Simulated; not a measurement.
# Molecular dynamics of Li7B4Pd12, charge -1

Input file:

```yaml
crystal:
  lattice:
    - [4.88494, 2.820322, 3.987262]
    - [-4.88494, 2.820322, 3.987262]
    - [0.0, -5.640643, 3.987262]
  atoms:
    - { symbol: Li, position: [0.68258584, 0.61637017, 0.70363594] }
    - { symbol: Li, position: [0.34474982, 0.72734713, 0.92350625] }
    - { symbol: Li, position: [1.12557184, 0.17152367, 0.52877223] }
    - { symbol: Li, position: [0.83994391, 0.92236107, 0.48630463] }
    - { symbol: Li, position: [0.63530331, 0.05910587, 0.26879218] }
    - { symbol: Li, position: [0.36061046, 0.4543278, 0.26399153] }
    - { symbol: Li, position: [0.04714014, 0.49843703, -0.05865152] }
    - { symbol: B, position: [0.2592237, 0.65356, 0.49831153] }
    - { symbol: B, position: [0.72648615, 0.47079808, 0.29335936] }
    - { symbol: B, position: [-0.06373204, 0.02391082, 0.08940452] }
    - { symbol: B, position: [0.48808617, 0.24259465, 0.82003432] }
    - { symbol: Pd, position: [0.58313418, 0.46260558, 0.02545204] }
    - { symbol: Pd, position: [0.82321582, 0.74790576, 0.13922539] }
    - { symbol: Pd, position: [0.41066613, 0.00271976, 0.61334169] }
    - { symbol: Pd, position: [0.33344531, 0.40059845, 0.65176413] }
    - { symbol: Pd, position: [0.72791895, 0.27872921, 0.57956171] }
    - { symbol: Pd, position: [0.04191387, 0.80649703, 0.82828254] }
    - { symbol: Pd, position: [0.93233492, 0.31423054, 0.19327371] }
    - { symbol: Pd, position: [-0.01993778, 0.61014301, 0.49098824] }
    - { symbol: Pd, position: [0.68067664, 0.03737182, 0.9140442] }
    - { symbol: Pd, position: [0.16066415, 0.13268739, 0.89655331] }
    - { symbol: Pd, position: [0.57799464, 0.70661418, 0.42820101] }
    - { symbol: Pd, position: [0.23804899, 0.85965265, 0.21673718] }
total_charge: -1
basis:
  ecutwfc: 420.0
kpoints:
  mp_grid: { grid: [1, 1, 1] }
hamiltonian:
  xc: pbe
scf:
  occupations: { method: fermi_dirac, width: 0.05 }
  lower_state_search: "off"
md:
  timestep: 1
  n_steps: 400
  ensemble: nve
  temperature: 2400.0
  initial_velocities: maxwell_boltzmann
  seed: 890756
```

Launched with:

```bash
$ dft run input.yaml --threads 1 --pin off --max-ram 3072MiB --backend cpu --events-out ev --progress --plain --runs-dir out
```

It goes on from the last frame of an earlier run, with new velocities.

Output, in part (step lines):

```
md step     0: t =     0.00 fs  T =  2400.0 K  F+E_penalty+E_count = -85720.69419267 eV  E_kin = 6.824928 eV  conserved = -85713.86926472 eV  (12 SCF iters)
md step     1: t =     1.00 fs  T =  2390.6 K  F+E_penalty+E_count = -85720.66756267 eV  E_kin = 6.798327 eV  conserved = -85713.86923553 eV  (9 SCF iters)
md step     2: t =     2.00 fs  T =  2377.7 K  F+E_penalty+E_count = -85720.63070154 eV  E_kin = 6.761495 eV  conserved = -85713.86920669 eV  (9 SCF iters)
md step     3: t =     3.00 fs  T =  2361.4 K  F+E_penalty+E_count = -85720.58435647 eV  E_kin = 6.715183 eV  conserved = -85713.86917309 eV  (9 SCF iters)
md step     4: t =     4.00 fs  T =  2342.1 K  F+E_penalty+E_count = -85720.52943105 eV  E_kin = 6.660308 eV  conserved = -85713.86912312 eV  (9 SCF iters)
md step     5: t =     5.00 fs  T =  2320.2 K  F+E_penalty+E_count = -85720.46714323 eV  E_kin = 6.598100 eV  conserved = -85713.86904305 eV  (5 SCF iters)
md step     6: t =     6.00 fs  T =  2296.4 K  F+E_penalty+E_count = -85720.39923714 eV  E_kin = 6.530320 eV  conserved = -85713.86891760 eV  (4 SCF iters)
md step     7: t =     7.00 fs  T =  2271.5 K  F+E_penalty+E_count = -85720.32820552 eV  E_kin = 6.459474 eV  conserved = -85713.86873114 eV  (4 SCF iters)
[... lines left out ...]
md step   400: t =   400.00 fs  T =  2165.8 K  F+E_penalty+E_count = -85720.02738778 eV  E_kin = 6.158850 eV  conserved = -85713.86853803 eV  (13 SCF iters)
```

The steps, from the saved trajectory:

| time (fs) | T (K) | potential energy less start (eV) | conserved less start (meV/atom) |
| --- | --- | --- | --- |
| 0.0 | 2400 | 0.000 | 0.00 |
| 13.0 | 2181 | 0.624 | 0.08 |
| 26.0 | 2281 | 0.336 | -0.05 |
| 39.0 | 1732 | 1.900 | 0.04 |
| 52.0 | 1757 | 1.829 | 0.04 |
| 65.0 | 2029 | 1.054 | -0.02 |
| 78.0 | 2059 | 0.972 | 0.07 |
| 91.0 | 2516 | -0.331 | -0.05 |
| 104.0 | 2257 | 0.407 | 0.06 |
| 117.0 | 2494 | -0.267 | 0.05 |
| 130.0 | 2604 | -0.582 | -0.11 |
| 143.0 | 2697 | -0.846 | -0.12 |
| 156.0 | 2271 | 0.369 | 0.06 |
| 169.0 | 2614 | -0.610 | -0.05 |
| 182.0 | 2408 | -0.023 | -0.03 |
| 195.0 | 1821 | 1.648 | 0.06 |
| 208.0 | 2024 | 1.070 | -0.01 |
| 221.0 | 2207 | 0.550 | 0.02 |
| 234.0 | 2070 | 0.938 | -0.02 |
| 247.0 | 1858 | 1.543 | 0.05 |
| 260.0 | 2212 | 0.534 | 0.00 |
| 273.0 | 2072 | 0.933 | -0.02 |
| 286.0 | 1736 | 1.889 | 0.02 |
| 299.0 | 2108 | 0.829 | -0.01 |
| 312.0 | 1981 | 1.194 | 0.11 |
| 325.0 | 2282 | 0.338 | 0.03 |
| 338.0 | 2547 | -0.420 | -0.02 |
| 351.0 | 2580 | -0.512 | -0.04 |
| 364.0 | 2137 | 0.747 | 0.02 |
| 377.0 | 1856 | 1.549 | 0.10 |
| 390.0 | 2150 | 0.708 | -0.09 |

All steps were run. The conserved energy stayed within 0.17 meV per atom of its start (net change 0.032 meV per atom), so the integration is sound. A run of 0.4 ps of so small a system gives no equilibrium averages. Limits of this set-up: coarse k mesh, charged cell in a uniform background, uncorrected.

Mean squared displacements from the first frame to the last, about the centre of mass: Li 3.00 Å², B 0.78 Å², Pd 0.55 Å².

Last frame:

```xyz
23
Lattice="4.8849 2.8203 3.9873 -4.8849 2.8203 3.9873 0.0000 -5.6406 3.9873" Properties=species:S:1:pos:R:3
Li -0.055 0.036 8.602
Li -1.226 -2.261 8.872
Li 4.160 0.016 7.350
Li -0.477 3.034 7.878
Li -0.123 -0.737 3.846
Li -1.418 1.840 2.955
Li -2.442 1.871 0.310
B -2.190 -0.963 6.701
B 0.990 1.860 6.697
B -0.113 -0.129 0.351
B 1.407 -2.048 6.357
Pd 0.577 2.384 4.034
Pd 1.012 4.035 6.608
Pd 1.995 -2.408 4.350
Pd -0.769 -2.244 5.595
Pd 1.781 -0.141 5.715
Pd -3.610 -1.921 6.474
Pd 3.320 2.564 5.834
Pd -2.909 -0.720 4.399
Pd 3.459 -2.454 6.725
Pd 0.682 -4.352 5.557
Pd -0.916 0.652 5.878
Pd -3.696 1.428 5.869
```

Time of the run: 6.1 min on 1 thread of AMD EPYC 9B45 (Zen 5), with other jobs on the host, peak memory 0.55 GiB.
